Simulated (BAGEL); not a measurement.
**ZnAlH3O (SMILES [OH][AlH][ZnH]) at HF/6-31G(d) (density fitting with qzvpp-jkfit, spherical functions)**

What is the energy change on altering one bond length of ZnAlH3O at HF/6-31G* (density fitting with qzvpp-jkfit, spherical functions)? 

The calculation is run with BAGEL 1.2.2.

10 further runs of the same task are left out: 2 for a known fault of the program, 8 that didn't finish. Runs told in other sessions of the task aren't counted.

### Step 1. The system as given

ZnAlH3O: 6 atoms, total charge 0, spin state singlet. SMILES: `[OH][AlH][ZnH]`. Geometry: a GFN2-xTB relaxation, a rough one for these elements and not checked as a minimum. This is one conformer, not always the lowest.

Bond lengths: O1–Al2 1.650 Å, Al2–Zn3 2.463 Å, O1–H4 0.950 Å, Al2–H5 1.565 Å, Zn3–H6 1.604 Å. Angles: O1–Al2–Zn3 113.5°, O1–Al2–H5 117.7°, Zn3–Al2–H5 128.8°, Al2–O1–H4 173.7°, Al2–Zn3–H6 170.5°.

### Step 2. A single-point energy at HF/6-31G(d) (density fitting with qzvpp-jkfit, spherical functions)

File calc.json:

```json
{ "bagel": [

{
  "title": "molecule",
  "basis": "6-31gs.json",
  "df_basis": "qzvpp-jkfit",
  "angstrom": true,
  "geometry": [
    { "atom": "O", "xyz": [      -1.340940,      -0.558630,      -0.769130 ] },
    { "atom": "Al", "xyz": [      -0.108520,       0.521700,      -0.580810 ] },
    { "atom": "Zn", "xyz": [       1.366890,       0.005720,       1.322370 ] },
    { "atom": "H", "xyz": [      -2.077920,      -1.126140,      -0.962690 ] },
    { "atom": "H", "xyz": [      -0.008870,       1.697680,      -1.609220 ] },
    { "atom": "H", "xyz": [       2.169360,      -0.540320,       2.599480 ] }
  ]
},

{
  "title": "hf"
},

{
  "title": "print",
  "file": "orbitals.molden",
  "orbitals": true
}

]}
```

The basis set 6-31G* is read from a file made from the Basis Set Exchange's data (not shown).

Launch:

```
$ BAGEL_NUM_THREADS=1 BAGEL calc.json > calc.out
```

Output:

```text
* using 1 threads per process

  ===============================================================
  ===============================================================

  *** Geometry ***

  { "atom" : "O", "xyz" : [     -2.534009,     -1.055658,     -1.453445 ] },
  { "atom" : "Al", "xyz" : [     -0.205073,      0.985870,     -1.097572 ] },
  { "atom" : "Zn", "xyz" : [      2.583048,      0.010809,      2.498917 ] },
  { "atom" : "H", "xyz" : [     -3.926700,     -2.128096,     -1.819220 ] },
  { "atom" : "H", "xyz" : [     -0.016762,      3.208150,     -3.040985 ] },
  { "atom" : "H", "xyz" : [      4.099496,     -1.021057,      4.912305 ] },

  Number of auxiliary basis functions:      523

  Since a DF basis is specified, we compute 2- and 3-index integrals:
    o Being stored without compression. Storage requirement is 0.022 GB

  Number of basis functions:       72
  Number of electrons      :       54

    * METHOD: MOLECULE                             0.30

  *** RHF ***

  === Nuclear Repulsion ===
   187.6812030773

      * DIIS with orbital gradients will be used.

  === RHF iteration (6-31gs.json) ===
      0      -2095.78906930          0.02261244           0.08
      1      -2095.90890540          0.01640358           0.07
      2      -2096.00300312          0.00134331           0.07
      3      -2096.00462838          0.00025206           0.07
      4      -2096.00469117          0.00007225           0.07
      5      -2096.00469569          0.00003578           0.07
      6      -2096.00469630          0.00001338           0.07
      7      -2096.00469644          0.00000298           0.07
      8      -2096.00469645          0.00000115           0.07
      9      -2096.00469645          0.00000047           0.07
     10      -2096.00469645          0.00000010           0.07
     11      -2096.00469645          0.00000002           0.07
     12      -2096.00469645          0.00000001           0.07
    * SCF iteration converged.

    * Permanent dipole moment:
           (    0.402225,     0.108391,     0.273961) a.u.

    * METHOD: HF                                   1.17

    * METHOD: PRINT                                0.01

  ===============================================================
```

It took 1.6 s on 1 thread of Arm Neoverse V1, shared host; peak memory 0.11 GiB.

### Step 3. The distorted shape, same level

File calc.json:

```json
{ "bagel" : [

{
  "title" : "molecule",
  "basis" : "6-31gs.json",
  "df_basis" : "qzvpp-jkfit",
  "angstrom" : "true",
  "geometry" : [
    { "atom" : "O", "xyz" : [   -3.111455,    0.060554,   -3.052975 ] },
    { "atom" : "Al", "xyz" : [   -1.879035,    1.140884,   -2.864655 ] },
    { "atom" : "Zn", "xyz" : [    1.366890,    0.005720,    1.322370 ] },
    { "atom" : "H", "xyz" : [   -3.848435,   -0.506956,   -3.246535 ] },
    { "atom" : "H", "xyz" : [   -1.779385,    2.316864,   -3.893065 ] },
    { "atom" : "H", "xyz" : [    2.169360,   -0.540320,    2.599480 ] }
  ]
},
{
  "title" : "hf"
},
{
  "title" : "print",
  "file" : "orbitals.molden",
  "orbitals" : "true"
}

]}
```

The basis set 6-31G* is read from a file made from the Basis Set Exchange's data (not shown).

Launch:

```
$ BAGEL_NUM_THREADS=1 BAGEL calc.json > calc.out
```

Output:

```text
* using 1 threads per process

  ===============================================================
  ===============================================================

  *** Geometry ***

  { "atom" : "O", "xyz" : [     -5.879798,      0.114430,     -5.769287 ] },
  { "atom" : "Al", "xyz" : [     -3.550862,      2.155958,     -5.413413 ] },
  { "atom" : "Zn", "xyz" : [      2.583048,      0.010809,      2.498917 ] },
  { "atom" : "H", "xyz" : [     -7.272488,     -0.958008,     -6.135062 ] },
  { "atom" : "H", "xyz" : [     -3.362550,      4.378238,     -7.356827 ] },
  { "atom" : "H", "xyz" : [      4.099496,     -1.021057,      4.912305 ] },

  Number of auxiliary basis functions:      523

  Since a DF basis is specified, we compute 2- and 3-index integrals:
    o Being stored without compression. Storage requirement is 0.022 GB

  Number of basis functions:       72
  Number of electrons      :       54

    * METHOD: MOLECULE                             0.28

  *** RHF ***

  === Nuclear Repulsion ===
   121.1958983842

      * DIIS with orbital gradients will be used.

  === RHF iteration (6-31gs.json) ===
      0      -2095.51350952          0.02363318           0.07
      1      -2095.42488566          0.02953685           0.07
      2      -2095.85330508          0.00290345           0.07
      3      -2095.86357158          0.00122637           0.07
      4      -2095.86502609          0.00052214           0.07
      5      -2095.86525892          0.00011189           0.07
      6      -2095.86527329          0.00003927           0.07
      7      -2095.86527494          0.00001416           0.07
      8      -2095.86527516          0.00000551           0.07
      9      -2095.86527518          0.00000239           0.07
     10      -2095.86527518          0.00000082           0.07
     11      -2095.86527519          0.00000045           0.07
     12      -2095.86527519          0.00000015           0.07
     13      -2095.86527519          0.00000006           0.07
     14      -2095.86527519          0.00000003           0.07
     15      -2095.86527519          0.00000001           0.07
     16      -2095.86527519          0.00000000           0.07
    * SCF iteration converged.

    * Permanent dipole moment:
           (    0.347959,     0.178331,     0.169627) a.u.

    * METHOD: HF                                   1.41

    * METHOD: PRINT                                0.01

  ===============================================================
```

Run time: 1.8 s. Hardware: 1 thread of Arm Neoverse V1, shared host; peak memory 0.11 GiB.

### Step 4. Summary of results

At HF/6-31G* (density fitting with qzvpp-jkfit, spherical functions):

| quantity | value |
| --- | --- |
| first shape: total energy | -2096.00470 Eh |
| first shape: dipole moment | 1.27 D |
| first shape: HOMO energy | -8.48 eV |
| first shape: LUMO energy | 0.83 eV |
| first shape: HOMO–LUMO gap | 9.31 eV |
| distorted shape: total energy | -2095.86528 Eh |
| distorted shape: dipole moment | 1.08 D |
| distorted shape: HOMO energy | -5.27 eV |
| distorted shape: LUMO energy | -0.89 eV |
| distorted shape: HOMO–LUMO gap | 4.37 eV |
| energy change with the Al2–Zn3 bond stretched from 2.463 to 5.418 Å | 3.794 eV |

In words: With the Al2–Zn3 bond stretched from 2.463 to 5.418 Å the energy rises by 3.79 eV (87 kcal/mol). The first shape isn't relaxed at this level, so the change isn't measured from a minimum. A restricted reference can't describe the breaking bond well at this length.
